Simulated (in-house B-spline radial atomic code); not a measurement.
# U⁸⁺: ionisation energy by several methods

The task here is to estimate one member of a computed series from the others.

Method: Dirac-Coulomb, several functionals; spherical all-electron atom at the radial basis limit. Code: in-house B-spline radial atomic code version 1.

**Starting point**

```
element       : uranium (Z = 92)
charge        : +8
electrons     : 84
configuration : [Xe] 4f14 5d10 6s2 6p4
nucleus       : Fermi, rms radius 5.857 fm
```

The outer shells:

[Xe] 4f14 5d10 6s2 6p4
```
[Xe] core
4f [↑↓][↑↓][↑↓][↑↓][↑↓][↑↓][↑↓]
5d [↑↓][↑↓][↑↓][↑↓][↑↓]
6s [↑↓]
6p [↑↓][↑ ][↑ ]
```

The boxes only draw the filling; these runs are spin-restricted and spherical.

The first run:

Settings of the run:

```ini
Z = 92
electrons = 84.0
configuration = [Xe] 4f14 5d10 6s2 6p4
hamiltonian = dirac
method = b88,p86
spin_polarised = False
nucleus = fermi
rms_radius = 5.8571
mass_number = 238
atomic_mass = 238.050786936
speed_of_light = 137.035999084
```

Steps of the session up to this table: BP86; exchange-only LDA; relativistic LDA; AM05; PBE; PBEsol.

One of the session's tables, all rows but one given; the rest of the session is left out.

```
           method  ΔSCF (eV)
exchange-only LDA     120.11
 relativistic LDA          ?
             BP86     121.57
             AM05     121.52
              PBE     121.38
           PBEsol     121.50
```

Q: Estimate the row for relativistic LDA from the others.

The run gave: ΔSCF (eV): 121.67. In the column «ΔSCF (eV)» it is the highest.

All methods miss on the same side by much the same amount, which points to something that they share. Open shells are averaged (over orientations, and over spins where the run is restricted), while tables refer to the lowest levels. For the semilocal functionals minus the highest level recovers only 91 % of their own ΔSCF value, a mark of self-interaction.

Members of this set that are not shown: 8 used exact exchange with fractional occupations of an open shell, which is unsound here.

Cost: 6 timed runs behind this needed 2.2 to 2.4 s of wall time each (median 2.3 s), on one thread (processor not recorded).
